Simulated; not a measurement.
# H11NSi4: molecular dynamics, part 2 of 2

The plan is to follow the molecule's vibrations and see whether its bonds hold. The start is relaxed first. Runs: 150 steps of 0.5 fs under a Nosé-Hoover thermostat, set from 300 K to 10 K by a schedule; 150 steps of 1 fs at constant energy, with velocities drawn for 2000 K. SMILES of the start: N[Si]([SiH3])([SiH3])[SiH3].

RKS BHLYP/STO-3G.

## Step 8: Run 2

150 steps of 1 fs at constant energy, with velocities drawn for 2000 K, from the relaxed start.

File input.yaml:

```yaml
crystal:
  periodic: [false, false, false]
  atoms:
    - { symbol: Si, position_ang: [0.020802, -0.012643, -0.05842] }
    - { symbol: Si, position_ang: [-0.147728, 0.05147, 2.198929] }
    - { symbol: H, position_ang: [-1.514569, 0.070223, 2.629086] }
    - { symbol: H, position_ang: [0.475606, -1.09365, 2.793185] }
    - { symbol: H, position_ang: [0.485912, 1.217123, 2.740575] }
    - { symbol: Si, position_ang: [2.190826, -0.021139, -0.668893] }
    - { symbol: H, position_ang: [2.897788, -1.077781, -0.00821] }
    - { symbol: H, position_ang: [2.347027, -0.208362, -2.080021] }
    - { symbol: H, position_ang: [2.828889, 1.211075, -0.312181] }
    - { symbol: "N", position_ang: [-0.712402, 1.411785, -0.840857] }
    - { symbol: H, position_ang: [-1.716959, 1.507277, -0.595644] }
    - { symbol: H, position_ang: [-0.28218, 2.296119, -0.50732] }
    - { symbol: Si, position_ang: [-1.076859, -1.806841, -0.869031] }
    - { symbol: H, position_ang: [-0.683948, -2.995793, -0.171278] }
    - { symbol: H, position_ang: [-2.492944, -1.658552, -0.705486] }
    - { symbol: H, position_ang: [-0.809461, -2.009311, -2.261935] }
basis:
  gaussian: { orbitals: STO-3G }
hamiltonian:
  xc: { name: BHLYP }
md:
  timestep: 1.0
  n_steps: 150
  ensemble: nve
  temperature: 2000.0
  initial_velocities: maxwell_boltzmann
  seed: 799895
```

The run is started by

```console
dft run input.yaml --threads 1 --pin off --max-ram 2048MiB --backend cpu --events-out ev --progress --plain --runs-dir out
```

The program printed (excerpt; [...] marks lines left out):

```text
Warning: RAYON_NUM_THREADS=1 ignored (pool sized by the plan → 1); use --threads N
[...]
Functional definition: BHLYP
[...]
691 factors; integrals over basis functions are off by at most 8.8e-6 eV
[...]
mean field -32795.19770841 eV, -1205.2012864005 hartree, gradient 5.0e-5 eV, S^2 0.000000; 0 other end points of the search recorded, 0 dependent functions left out
[...]
reference -32795.19787279 eV, -1205.2012924414 hartree; 37, 37 occupied and 15, 15 virtual orbitals, 691 factors
md step     0: t =     0.00 fs  T =  2000.0 K  F+E_penalty+E_count = -32795.19770841 eV  E_kin = 3.619280 eV  conserved = -32791.57842844 eV  (20 SCF iters)
[...]
md step    18: t =    18.00 fs  T =  1261.2 K  F+E_penalty+E_count = -32793.83370248 eV  E_kin = 2.282243 eV  conserved = -32791.55145919 eV  (25 SCF iters)
[...]
md step    36: t =    36.00 fs  T =   808.6 K  F+E_penalty+E_count = -32792.99773661 eV  E_kin = 1.463240 eV  conserved = -32791.53449643 eV  (20 SCF iters)
[...]
md step    54: t =    54.00 fs  T =  1075.3 K  F+E_penalty+E_count = -32793.48649888 eV  E_kin = 1.945918 eV  conserved = -32791.54058053 eV  (25 SCF iters)
[...]
md step    72: t =    72.00 fs  T =  1420.7 K  F+E_penalty+E_count = -32794.13678046 eV  E_kin = 2.570898 eV  conserved = -32791.56588238 eV  (25 SCF iters)
md step    73: t =    73.00 fs  T =  1471.6 K  F+E_penalty+E_count = -32794.22205591 eV  E_kin = 2.662984 eV  conserved = -32791.55907211 eV  (25 SCF iters)
```

## Step 9: The output, continued: dynamics from the start

The log, continued (excerpt; [...] marks lines left out):

```text
md step    74: t =    74.00 fs  T =  1230.4 K  F+E_penalty+E_count = -32793.75030685 eV  E_kin = 2.226575 eV  conserved = -32791.52373203 eV  (25 SCF iters)
[...]
md step    93: t =    93.00 fs  T =   820.5 K  F+E_penalty+E_count = -32792.99398318 eV  E_kin = 1.484895 eV  conserved = -32791.50908847 eV  (25 SCF iters)
[...]
md step   112: t =   112.00 fs  T =  1047.1 K  F+E_penalty+E_count = -32793.41111188 eV  E_kin = 1.894854 eV  conserved = -32791.51625743 eV  (25 SCF iters)
[...]
md step   131: t =   131.00 fs  T =  1080.9 K  F+E_penalty+E_count = -32793.45778285 eV  E_kin = 1.956113 eV  conserved = -32791.50166940 eV  (24 SCF iters)
[...]
md step   149: t =   149.00 fs  T =  1076.4 K  F+E_penalty+E_count = -32793.45597151 eV  E_kin = 1.947966 eV  conserved = -32791.50800567 eV  (24 SCF iters)
[...]
Atom 6 at     2.322387    -1.415095     0.093003 Å, force     0.307176    -1.337271     1.016062 eV/Å
Atom 7 at     2.307572    -0.780963    -1.916510 Å, force     0.416739    -0.029064    -2.148183 eV/Å
Atom 8 at     3.132377     0.571158    -0.175587 Å, force     0.631173     1.076400    -0.156833 eV/Å
Atom 9 at    -0.671364     1.719833    -0.667930 Å, force     2.103688    -0.417783    -0.035737 eV/Å
Atom 10 at    -0.044604     2.109834    -1.422526 Å, force    -0.721070    -0.214918     0.439424 eV/Å
Atom 11 at    -1.595357     1.661452    -1.086582 Å, force    -1.102345    -0.100533    -0.599364 eV/Å
Atom 12 at    -0.984189    -1.782906    -0.746754 Å, force    -1.739047    -3.421155     0.388641 eV/Å
Atom 13 at     0.022761    -2.831690    -0.643692 Å, force     0.060887     0.763245    -0.682004 eV/Å
Atom 14 at    -1.839087    -2.449771     0.378741 Å, force     0.598188     1.815614    -2.235927 eV/Å
Atom 15 at    -1.544489    -1.824775    -2.147801 Å, force     0.334015    -0.021279     1.812717 eV/Å
Dipole moment:    -0.028059     0.120606    -0.539900 e Å
```

Run time: 8 min. Hardware: 1 thread of Intel Xeon Platinum 8488C (Sapphire Rapids), shared host; peak memory 0.16 GiB.

## Step 10: Frames and traces

The trajectory, every 11 steps (energies from step 0):

```tsv
time (fs)	T (K)	potential energy change (meV/atom)	total energy change (meV/atom)
0.0	2000	0.0	0.00
11.0	1068	109.2	3.79
22.0	661	156.8	5.45
33.0	705	151.6	5.10
44.0	1169	96.7	2.72
55.0	1154	98.1	2.38
66.0	892	129.4	4.01
77.0	1118	103.2	3.43
88.0	1062	112.7	6.62
99.0	1158	98.5	3.20
110.0	1075	107.5	2.89
121.0	921	124.8	2.73
132.0	1194	94.7	3.56
143.0	988	119.8	5.36
150.0	1210	91.7	2.39
```

time (fs), T (K) and a bar:
```
      0.0       2000 ##############################
      7.0        919 ######
     13.0       1331 ###############
     20.0        829 ####
     26.0       1261 #############
     33.0        705 #
     39.0        667 
     46.0        864 ####
     52.0        705 #
     59.0       1122 ##########
     65.0        874 #####
     72.0       1421 #################
     78.0       1288 ##############
     85.0       1391 ################
     91.0       1111 ##########
     98.0       1295 ##############
    104.0       1091 ##########
    111.0       1056 #########
    117.0       1112 ##########
    124.0        866 ####
    130.0       1101 ##########
    137.0       1092 ##########
    143.0        988 #######
    150.0       1210 ############
```

Maxima of the velocity power spectrum (cm⁻¹, relative height; resolution about 440 cm⁻¹): 1110 (86), 1830 (13), 2720 (74), 3950 (14).

## Step 11: Snapshots as a file

Extended XYZ, with forces in eV/Å:

```xyz
16
time_fs=25.0 T=1241 dE=1.4250
Si    0.024   -0.172   -0.099    1.237    0.846    0.523
Si   -0.109    0.168    2.132   -1.732   -0.368    0.055
H    -1.336   -0.353    2.743    0.901   -0.150   -0.240
H     1.040   -0.260    2.852    0.171    0.085    0.389
H    -0.366    1.579    2.237    0.612   -0.032    0.230
Si    2.232    0.047   -0.609   -3.242    0.687   -1.669
H     2.902   -0.921    0.082    1.732   -1.270    0.704
H     2.374    0.154   -2.037    0.467   -0.661    0.220
H     2.415    1.358   -0.188    0.883    0.970    0.806
N    -0.553    1.448   -0.637    1.624    2.449    0.016
H    -1.511    1.459   -0.413   -3.959   -0.412   -0.112
H    -0.351    2.361   -0.050    1.167   -2.779   -1.081
Si   -1.213   -1.904   -0.934   -0.425    1.816    0.901
H    -0.584   -3.121   -0.505   -0.607   -0.111    0.246
H    -2.610   -1.577   -0.571    1.041   -0.996    0.042
H    -1.198   -1.893   -2.331    0.129   -0.072   -1.031
16
time_fs=50.0 T=667 dE=2.4872
Si    0.044   -0.247   -0.096   -0.554    4.157   -0.391
Si   -0.089    0.215    2.146   -2.183   -2.387   -0.295
H    -0.739   -0.861    2.945    1.067    0.725   -0.580
H     1.246    0.416    2.559    0.330    0.530    0.736
H    -1.071    1.258    2.330    0.845    0.331    0.070
Si    2.285    0.081   -0.570   -4.494    0.237   -2.833
H     2.767   -0.963    0.091    2.623   -2.466    1.406
H     2.431    0.193   -1.992    0.489   -0.805    0.022
H     2.600    1.346   -0.195    0.885    1.923    1.433
N    -0.621    1.462   -0.572    4.813   -2.358    4.157
H    -1.339    1.453   -1.220   -2.163    1.415   -2.840
H     0.068    2.285   -0.414   -2.371   -1.793   -1.378
Si   -1.290   -1.911   -0.977   -0.385    1.782    1.842
H    -0.492   -3.090   -0.796   -0.834   -0.442    0.414
H    -2.683   -1.671   -0.425    1.883   -1.118   -0.259
H    -1.490   -1.810   -2.342    0.050    0.268   -1.504
16
time_fs=75.0 T=968 dE=1.9540
Si    0.025   -0.090   -0.041    0.693   -2.312   -0.486
Si   -0.072    0.134    2.183   -1.061   -1.794    0.665
H     0.181   -1.151    2.914    0.024    1.403   -0.894
H     0.980    1.054    2.430   -0.019    0.405    0.726
H    -1.421    0.507    2.613    0.956    0.288   -0.090
Si    2.262   -0.021   -0.552   -3.724    1.105   -2.619
H     3.103   -0.897   -0.003    2.125   -2.190    1.238
H     2.446    0.231   -1.949    0.071   -1.106   -0.317
H     2.534    1.258   -0.224    0.972    2.393    1.637
N    -0.775    1.295   -0.782    4.276    5.545   -0.611
H    -0.889    1.163   -1.786   -0.919   -1.214   -1.413
H     0.116    2.082   -0.984   -3.709   -2.701    1.760
Si   -1.222   -1.780   -0.941   -2.081    0.208    1.798
H    -0.557   -3.054   -1.087   -0.371    0.084    0.602
H    -2.635   -1.752   -0.266    2.715   -0.650   -0.815
H    -1.595   -1.481   -2.251    0.051    0.537   -1.181
16
time_fs=100.0 T=966 dE=1.9527
Si    0.013    0.049   -0.062    0.939   -1.003    1.355
Si   -0.073    0.052    2.255    0.278   -1.044   -0.022
H     1.003   -0.912    2.656   -1.169    1.091   -0.378
H     0.212    1.323    2.877   -0.115   -0.248   -0.187
H    -1.340   -0.482    2.791    0.865    0.502   -0.456
Si    2.173   -0.096   -0.562   -1.122    0.491   -2.316
H     2.566   -1.185    0.079    1.189   -3.193    1.840
H     2.561   -0.323   -1.902   -0.615   -0.348   -0.811
H     3.141    0.803   -0.280    1.203    2.361    1.275
N    -0.692    1.255   -1.080   -2.006    4.961    4.626
H    -1.165    0.870   -1.871   -1.420   -0.693   -1.371
H    -1.464    1.738   -0.387    2.129   -1.233   -3.382
Si   -1.121   -1.655   -0.876   -2.704   -3.055    1.097
H    -0.368   -2.874   -1.077   -0.156    0.238    0.254
H    -2.437   -2.058   -0.072    2.744    0.931   -1.484
H    -1.577   -1.325   -2.192   -0.039    0.243   -0.040
16
time_fs=125.0 T=887 dE=2.0700
Si    0.015    0.163   -0.033   -1.595    0.248   -3.140
Si   -0.099    0.019    2.209   -0.766    0.360    1.987
H     1.251   -0.184    2.781   -1.079    0.157   -0.524
H    -0.764    1.103    2.937    0.748   -0.146   -0.678
H    -0.978   -1.073    2.653    0.869    0.266   -0.682
Si    2.179   -0.262   -0.587   -1.487    2.225   -0.906
H     2.862   -1.282   -0.066    0.765   -2.917    1.887
H     2.434   -0.466   -1.933   -0.319   -0.045   -1.623
H     3.028    0.772   -0.262    0.767    1.656    0.461
N    -0.828    1.566   -1.087    0.749   -0.957    6.407
H    -0.778    1.588   -2.057    0.971   -0.812   -3.801
H    -1.842    1.693   -0.888    0.409   -0.382    0.416
Si   -1.038   -1.720   -0.819   -2.262   -1.977    1.535
H    -0.272   -2.947   -0.928    0.409    0.731   -0.211
H    -2.114   -2.318    0.183    1.659    1.713   -2.059
H    -1.612   -1.488   -2.152    0.160   -0.119    0.932
16
time_fs=150.0 T=1210 dE=1.4673
Si   -0.027    0.107   -0.153    0.086    1.595    0.484
Si   -0.171    0.086    2.086   -1.098   -0.541    2.450
H     0.993    0.697    2.712   -0.574   -0.115   -0.206
H    -1.417    0.552    2.756    1.148    0.512   -1.115
H    -0.301   -1.248    2.667    0.779    0.261   -0.788
Si    2.131   -0.273   -0.659   -1.231    0.175    1.377
H     2.322   -1.415    0.093    0.307   -1.337    1.016
H     2.308   -0.781   -1.917    0.417   -0.029   -2.148
H     3.132    0.571   -0.176    0.631    1.076   -0.157
N    -0.671    1.720   -0.668    2.104   -0.418   -0.036
H    -0.045    2.110   -1.423   -0.721   -0.215    0.439
H    -1.595    1.661   -1.087   -1.102   -0.101   -0.599
Si   -0.984   -1.783   -0.747   -1.739   -3.421    0.389
H     0.023   -2.832   -0.644    0.061    0.763   -0.682
H    -1.839   -2.450    0.379    0.598    1.816   -2.236
H    -1.544   -1.825   -2.148    0.334   -0.021    1.813
```

Reading of run 2. The temperature starts at 2000 K and averages 1078 K in the second half, where it ranges from 798 to 1441 K; a mean near half the start is what vibrations about a minimum give, since they share energy equally between motion and strain. The total energy strays from its start by at most 6.62 meV/atom, 5.5 % of the mean kinetic energy, which is poor: the step of 1 fs is too long for the fastest motion. The bonds all hold.

## Step 12: What came out

The summary covers parts 1 to 2.

```
                                     quantity                                     value
                      relaxation of the start                  33 moves, 0.607 eV lower
                                run 1: length                       150 steps of 0.5 fs
      run 1: temperature, first and last step                             300 and 130 K
              run 1: temperature, second half              mean 146 K, from 92 to 229 K
         run 1: potential energy, second half   +19 meV/atom from this run's first step
run 1: largest change of the conserved energy                             0.11 meV/atom
                run 1: bonds formed or broken                                         0
                                run 2: length                         150 steps of 1 fs
      run 2: temperature, first and last step                           2000 and 1210 K
              run 2: temperature, second half           mean 1078 K, from 798 to 1441 K
         run 2: potential energy, second half  +108 meV/atom from this run's first step
    run 2: largest change of the total energy                             6.62 meV/atom
                run 2: bonds formed or broken                                         0
```

What this shows: Mean temperatures of the second halves: 146 K, 1078 K. No bond formed or broke in any run. Averages from a run of 150 fs with 16 atoms are rough. The nuclei move classically, without zero-point motion, which matters most for hydrogen. The basis is very small, so the numbers are rough.
